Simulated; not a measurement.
**P + HNa (NaPH) (quartet): an exchange reaction of three atoms**

Aim: map the energy of P + HNa (the system P + HNa), spin multiplicity 4 over two coordinates, and find its wells, ridges and stiffness.

Method: UKS PBE0-D4/def2-SVPD; program: unnamed code.

## 1. The part P (quartet) alone

The input, input.yaml:

```yaml
crystal:
  periodic: [false, false, false]
  atoms:
    - { symbol: P, position_ang: [0.0, 0.0, 0.0] }
magnetization:
  spin_polarized: true
  initial_magnetization: 3
basis:
  gaussian: { orbitals: def2-SVPD }
hamiltonian:
  xc: pbe0
```

The run is started by

```sh
dft run input.yaml --threads 1 --pin off --max-ram 2560MiB --backend cpu --events-out ev --progress --plain --runs-dir out
```

Log:

```text
Warning: RAYON_NUM_THREADS=1 ignored (pool sized by the plan → 1); use --threads N
Engine: dft, aarch64-unknown-linux-gnu
Functional definition: PBE0
  parameter a = 0.25
  parameter kappa = 0.804
  parameter beta = 0.06672455060314922
  exchange = (1 - a)*pbe_x(kappa = kappa, mu = beta*pi^2/3) + a*exact_x
  correlation = pbe_c(beta = beta)
132 factors; integrals over basis functions are off by at most 6.1e-5 eV
mean field evaluation 1: about -9279.6623 eV, gradient 1.9e0 eV
mean field evaluation 2: about -9279.6884 eV, gradient 6.4e-1 eV
mean field evaluation 4: about -9279.6917 eV, gradient 5.4e-2 eV
mean field evaluation 8: about -9279.6917 eV, gradient 6.0e-6 eV
mean field -9279.69170146 eV, -341.0223800278 hartree, gradient 6.3e-6 eV, S^2 3.750386; 0 other end points of the search recorded, 0 dependent functions left out
reference -9279.69171479 eV, -341.0223805177 hartree; 9, 6 occupied and 15, 18 virtual orbitals, 132 factors
Total energy: -9279.69171479 eV, -341.0223805177 hartree
```

Wall time 0.77 s (1 thread of Arm Neoverse V1, shared host); peak memory 0.068 GiB.

## 2. Reference: NaH by itself

The input, input.yaml:

```yaml
crystal:
  periodic: [false, false, false]
  atoms:
    - { symbol: H, position_ang: [0.0, 0.0, 0.0] }
    - { symbol: Na, position_ang: [1.97, 0.0, 0.0] }
basis:
  gaussian: { orbitals: def2-SVPD }
hamiltonian:
  xc: pbe0
  dispersion: d4
output:
  forces: true
relax:
  f_tol: 0.003
  max_steps: 120
```

The run is started by

```sh
dft run input.yaml --threads 1 --pin off --max-ram 2560MiB --backend cpu --events-out ev --progress --plain --runs-dir out
```

Log, shortened:

```text
Warning: RAYON_NUM_THREADS=1 ignored (pool sized by the plan → 1); use --threads N
[...]
[... 1 set-up line as earlier in the session ...]
[...]
243 factors; integrals over basis functions are off by at most 3.4e-4 eV
[...]
mean field -4426.75924908 eV, -162.6804018386 hartree, gradient 6.7e-6 eV, S^2 0.000000; 0 other end points of the search recorded, 0 dependent functions left out
[...]
reference -4426.75928720 eV, -162.6804032392 hartree; 6, 6 occupied and 20, 20 virtual orbitals, 243 factors
relax step   1: F+E_penalty+E_count = -4426.77326932 eV  Δ(F+E_penalty+E_count) = +0.000e0 eV  max|allowed force component| = 3.444e-1 eV/Å  Δτ_max = 0.0000 Å  (20 SCF iters, accepted)
[...]
relax step   3: F+E_penalty+E_count = -4426.78803534 eV  Δ(F+E_penalty+E_count) = -7.022e-3 eV  max|allowed force component| = 3.118e-2 eV/Å  Δτ_max = 0.0232 Å  (19 SCF iters, accepted)
[...]
relax step   4: F+E_penalty+E_count = -4426.78813462 eV  Δ(F+E_penalty+E_count) = -9.928e-5 eV  max|allowed force component| = 1.193e-3 eV/Å  Δτ_max = 0.0033 Å  (15 SCF iters, accepted)
243 factors; integrals over basis functions are off by at most 3.0e-4 eV
[...]
mean field -4426.77424146 eV, -162.6809527984 hartree, gradient 3.4e-5 eV, S^2 0.000000; 1 other end points of the search recorded, 0 dependent functions left out
[...]
reference -4426.77427886 eV, -162.6809541726 hartree; 6, 6 occupied and 20, 20 virtual orbitals, 243 factors
Total energy: -4426.78817201 eV, -162.6814647367 hartree
Atom 0 at     0.041026     0.000000     0.000000 Å, force     0.001193     0.000000    -0.000000 eV/Å
Atom 1 at     1.928974    -0.000000    -0.000000 Å, force    -0.001193     0.000000     0.000000 eV/Å
Dipole moment:     1.289252    -0.000000    -0.000000 e Å
```

Run time: 1.8 s. Hardware: 1 thread of Arm Neoverse V1, shared host; peak memory 0.084 GiB.

The steps of the relaxation:

```
step  energy from step 1 (eV)  largest force component (eV/Å)
   1                   0.0000                          0.3444
   2                  -0.0077                          0.2782
   3                  -0.0148                          0.0312
   4                  -0.0149                          0.0012
```

The bond:

```
  bond  before (Å)  after (Å)  change (Å)
H1–Na2       1.970      1.888      -0.082
```

## 3. Plan of the scan

The axes are (1) distance P1–H2: 17 values from 1.104 to 3.104 Å; (2) distance H2–Na3: 17 values from 1.576 to 3.576 Å.

Nothing else is relaxed (the angle P1–H2–Na3 is fixed at 100 degrees). Energies count from P far from the relaxed HNa (each part in its own basis).

Below, 3 of the grid's runs; all are launched alike.

## 4. Grid point distance P1–H2 = 1.545 Å, distance H2–Na3 = 1.630 Å

The input, input.yaml:

```yaml
crystal:
  periodic: [false, false, false]
  atoms:
    - { symbol: P, position_ang: [-1.545, 0.0, 0.0] }
    - { symbol: H, position_ang: [0.0, 0.0, 0.0] }
    - { symbol: Na, position_ang: [0.283047, 1.605237, 0.0] }
magnetization:
  spin_polarized: true
  initial_magnetization: 3
basis:
  gaussian: { orbitals: def2-SVPD }
hamiltonian:
  xc: pbe0
  dispersion: d4
output:
  forces: true
```

The run is started by

```sh
dft run input.yaml --threads 1 --pin off --max-ram 2560MiB --backend cpu --events-out ev --progress --plain --runs-dir out
```

Log, shortened:

```text
Warning: RAYON_NUM_THREADS=1 ignored (pool sized by the plan → 1); use --threads N
[...]
[... 1 set-up line as earlier in the session ...]
[...]
455 factors; integrals over basis functions are off by at most 1.2e-3 eV
[...]
mean field -13706.51635879 eV, -503.7051855751 hartree, gradient 5.8e-5 eV, S^2 3.757282; 0 other end points of the search recorded, 0 dependent functions left out
[...]
reference -13706.51639271 eV, -503.7051868218 hartree; 15, 12 occupied and 35, 38 virtual orbitals, 455 factors
Total energy: -13706.55047360 eV, -503.7064392713 hartree
Atom 0 at    -1.545000     0.000000     0.000000 Å, force    -0.568207    -1.278592     0.000000 eV/Å
Atom 1 at     0.000000     0.000000     0.000000 Å, force    -1.276795    -2.205744    -0.000000 eV/Å
Atom 2 at     0.283047     1.605237     0.000000 Å, force     1.845002     3.484335    -0.000000 eV/Å
Dipole moment:    -0.415996    -0.144543    -0.000000 e Å
```

Wall time 3 s (1 thread of Arm Neoverse V1, shared host); peak memory 0.11 GiB.

That is −0.07 eV from the zero.

## 5. Grid point distance P1–H2 = 2.631 Å, distance H2–Na3 = 2.135 Å

The input, input.yaml:

```yaml
crystal:
  periodic: [false, false, false]
  atoms:
    - { symbol: P, position_ang: [-2.631, 0.0, 0.0] }
    - { symbol: H, position_ang: [0.0, 0.0, 0.0] }
    - { symbol: Na, position_ang: [0.370739, 2.102565, 0.0] }
magnetization:
  spin_polarized: true
  initial_magnetization: 3
basis:
  gaussian: { orbitals: def2-SVPD }
hamiltonian:
  xc: pbe0
  dispersion: d4
output:
  forces: true
```

The run is started by

```sh
dft run input.yaml --threads 1 --pin off --max-ram 2560MiB --backend cpu --events-out ev --progress --plain --runs-dir out
```

Log, shortened:

```text
Warning: RAYON_NUM_THREADS=1 ignored (pool sized by the plan → 1); use --threads N
[...]
[... 1 set-up line as earlier in the session ...]
[...]
453 factors; integrals over basis functions are off by at most 4.9e-4 eV
[...]
mean field -13706.61009247 eV, -503.7086302242 hartree, gradient 3.2e-5 eV, S^2 3.754331; 2 other end points of the search recorded, 0 dependent functions left out
[...]
reference -13706.61014681 eV, -503.7086322211 hartree; 15, 12 occupied and 35, 38 virtual orbitals, 453 factors
Total energy: -13706.64441430 eV, -503.7098915283 hartree
Atom 0 at    -2.631000     0.000000     0.000000 Å, force     0.228523     0.083595     0.000000 eV/Å
Atom 1 at     0.000000     0.000000     0.000000 Å, force     0.000065     0.619543    -0.000000 eV/Å
Atom 2 at     0.370739     2.102565     0.000000 Å, force    -0.228588    -0.703137    -0.000000 eV/Å
Dipole moment:     0.675820     1.402952     0.000000 e Å
```

Run time: 2.5 s. Hardware: 1 thread of Arm Neoverse V1, shared host; peak memory 0.11 GiB.

On the map this point reads −0.16 eV.

## 6. The run at distance P1–H2 = 1.434 Å, distance H2–Na3 = 3.576 Å

The input, input.yaml:

```yaml
crystal:
  periodic: [false, false, false]
  atoms:
    - { symbol: P, position_ang: [-1.434, 0.0, 0.0] }
    - { symbol: H, position_ang: [0.0, 0.0, 0.0] }
    - { symbol: Na, position_ang: [0.620966, 3.521673, 0.0] }
magnetization:
  spin_polarized: true
  initial_magnetization: 3
basis:
  gaussian: { orbitals: def2-SVPD }
hamiltonian:
  xc: pbe0
  dispersion: d4
output:
  forces: true
```

The run is started by

```sh
dft run input.yaml --threads 1 --pin off --max-ram 2560MiB --backend cpu --events-out ev --progress --plain --runs-dir out
```

Log, shortened:

```text
Warning: RAYON_NUM_THREADS=1 ignored (pool sized by the plan → 1); use --threads N
[...]
[... 1 set-up line as earlier in the session ...]
[...]
455 factors; integrals over basis functions are off by at most 1.3e-3 eV
[...]
mean field -13707.86937408 eV, -503.7549079697 hartree, gradient 3.0e-5 eV, S^2 3.758448; 0 other end points of the search recorded, 0 dependent functions left out
[...]
reference -13707.86941138 eV, -503.7549093408 hartree; 15, 12 occupied and 35, 38 virtual orbitals, 455 factors
Total energy: -13707.93399701 eV, -503.7572828187 hartree
Atom 0 at    -1.434000     0.000000     0.000000 Å, force    -0.115541    -0.049916    -0.000000 eV/Å
Atom 1 at     0.000000     0.000000     0.000000 Å, force     0.089604     0.018087     0.000000 eV/Å
Atom 2 at     0.620966     3.521673     0.000000 Å, force     0.025937     0.031829    -0.000000 eV/Å
Dipole moment:    -0.026138    -0.126626     0.000000 e Å
```

It took 2.5 s on 1 thread of Arm Neoverse V1, shared host; peak memory 0.11 GiB.

Energy on the map's scale: −1.45 eV.

## 7. All points together

289 points were computed. Energies in eV, from P far from the relaxed HNa (each part in its own basis); the table lists every other line.

| distance H2–Na3 (Å) ↓, distance P1–H2 (Å) → | 1.104 | 1.238 | 1.434 | 1.663 | 1.916 | 2.190 | 2.480 | 2.785 | 3.104 |
| --- | --- | --- | --- | --- | --- | --- | --- | --- | --- |
| 3.576 | 0.57 | −0.88 | −1.45 | −1.10 | −0.34 | 0.41 | 0.91 | 1.18 | 1.30 |
| 3.257 | 0.60 | −0.86 | −1.44 | −1.10 | −0.38 | 0.31 | 0.75 | 0.98 | 1.10 |
| 2.952 | 0.68 | −0.80 | −1.40 | −1.09 | −0.42 | 0.16 | 0.52 | 0.71 | 0.80 |
| 2.662 | 0.80 | −0.68 | −1.30 | −1.04 | −0.48 | −0.01 | 0.25 | 0.38 | 0.46 |
| 2.388 | 0.96 | −0.54 | −1.19 | −0.97 | −0.49 | −0.17 | −0.02 | 0.07 | 0.14 |
| 2.135 | 1.23 | −0.31 | −1.01 | −0.87 | −0.52 | −0.30 | −0.20 | −0.13 | −0.07 |
| 1.906 | 1.66 | 0.06 | −0.71 | −0.68 | −0.47 | −0.36 | −0.30 | −0.24 | −0.17 |
| 1.710 | 2.35 | 0.65 | −0.23 | −0.33 | −0.26 | −0.23 | −0.20 | −0.14 | −0.08 |
| 1.576 | 3.11 | 1.31 | 0.31 | 0.10 | 0.07 | 0.04 | 0.05 | 0.10 | 0.16 |

On the same grid, largest force on an atom (eV/Å):

```csv
"distance H2–Na3 (Å) ↓, distance P1–H2 (Å) →",1.104,1.238,1.434,1.663,1.916,2.190,2.480,2.785,3.104
3.576,15.9,6.7,0.1,2.7,3.0,2.3,1.2,0.7,0.5
3.257,15.9,6.7,0.2,2.6,2.8,2.0,1.2,0.8,0.8
2.952,16.0,6.8,0.3,2.5,2.5,1.7,1.1,1.0,1.1
2.662,16.1,6.9,0.5,2.3,2.2,1.4,1.0,1.2,1.2
2.388,16.3,7.1,0.7,2.1,1.8,0.9,0.8,1.0,1.0
2.135,16.6,7.4,1.0,1.8,1.3,0.6,0.7,0.7,0.7
1.906,17.2,7.9,1.9,1.6,1.0,0.3,0.2,0.2,0.2
1.710,18.1,8.7,3.5,2.6,1.8,1.4,1.3,1.3,1.3
1.576,19.2,9.5,5.3,4.1,3.2,2.8,2.7,2.7,2.7
```

The dipole moment (D) at each point:

| distance H2–Na3 (Å) ↓, distance P1–H2 (Å) → | 1.104 | 1.238 | 1.434 | 1.663 | 1.916 | 2.190 | 2.480 | 2.785 | 3.104 |
| --- | --- | --- | --- | --- | --- | --- | --- | --- | --- |
| 3.576 | 0.6 | 0.6 | 0.6 | 0.6 | 0.5 | 2.4 | 4.3 | 5.0 | 5.2 |
| 3.257 | 1.0 | 1.0 | 1.0 | 0.9 | 0.7 | 3.2 | 5.5 | 6.5 | 6.6 |
| 2.952 | 1.4 | 1.4 | 1.4 | 1.1 | 1.0 | 4.0 | 6.6 | 8.0 | 8.8 |
| 2.662 | 1.9 | 2.0 | 1.9 | 1.4 | 1.6 | 4.8 | 7.5 | 8.6 | 8.6 |
| 2.388 | 2.4 | 2.4 | 2.3 | 1.5 | 2.2 | 5.6 | 7.7 | 8.1 | 7.9 |
| 2.135 | 2.8 | 2.8 | 2.6 | 1.5 | 2.8 | 6.0 | 7.4 | 7.4 | 7.2 |
| 1.906 | 3.1 | 3.1 | 2.8 | 1.4 | 3.4 | 6.1 | 6.9 | 6.9 | 6.6 |
| 1.710 | 3.2 | 3.2 | 2.9 | 1.4 | 3.7 | 6.0 | 6.5 | 6.4 | 6.1 |
| 1.576 | 3.2 | 3.3 | 2.9 | 1.4 | 3.8 | 5.8 | 6.1 | 6.0 | 5.8 |

## 8. Results

| quantity | value |
| --- | --- |
| lowest point | distance P1–H2 = 1.434 Å, distance H2–Na3 = 3.576 Å, −1.45 eV |
| highest computed point | distance P1–H2 = 1.104 Å, distance H2–Na3 = 1.576 Å, 4.56 eV above the lowest |
| largest force on an atom (eV/Å) | 0.1 at distance P1–H2 = 1.434 Å, distance H2–Na3 = 3.576 Å to 19.2 at distance P1–H2 = 1.104 Å, distance H2–Na3 = 1.576 Å; 0.1 at the lowest point |
| dipole moment (D) | 0.5 at distance P1–H2 = 1.916 Å, distance H2–Na3 = 3.576 Å to 9.0 at distance P1–H2 = 2.943 Å, distance H2–Na3 = 2.805 Å; 0.6 at the lowest point |
| time for the whole task | 15 min on 1 thread, shared host |

What this shows: The lowest computed point is at distance P1–H2 = 1.434 Å, distance H2–Na3 = 3.576 Å, −1.45 eV from P far from the relaxed HNa (each part in its own basis). It lies at the edge of the scanned range, so the true minimum may lie outside. The highest computed point, distance P1–H2 = 1.104 Å, distance H2–Na3 = 1.576 Å, lies 4.56 eV above the lowest.
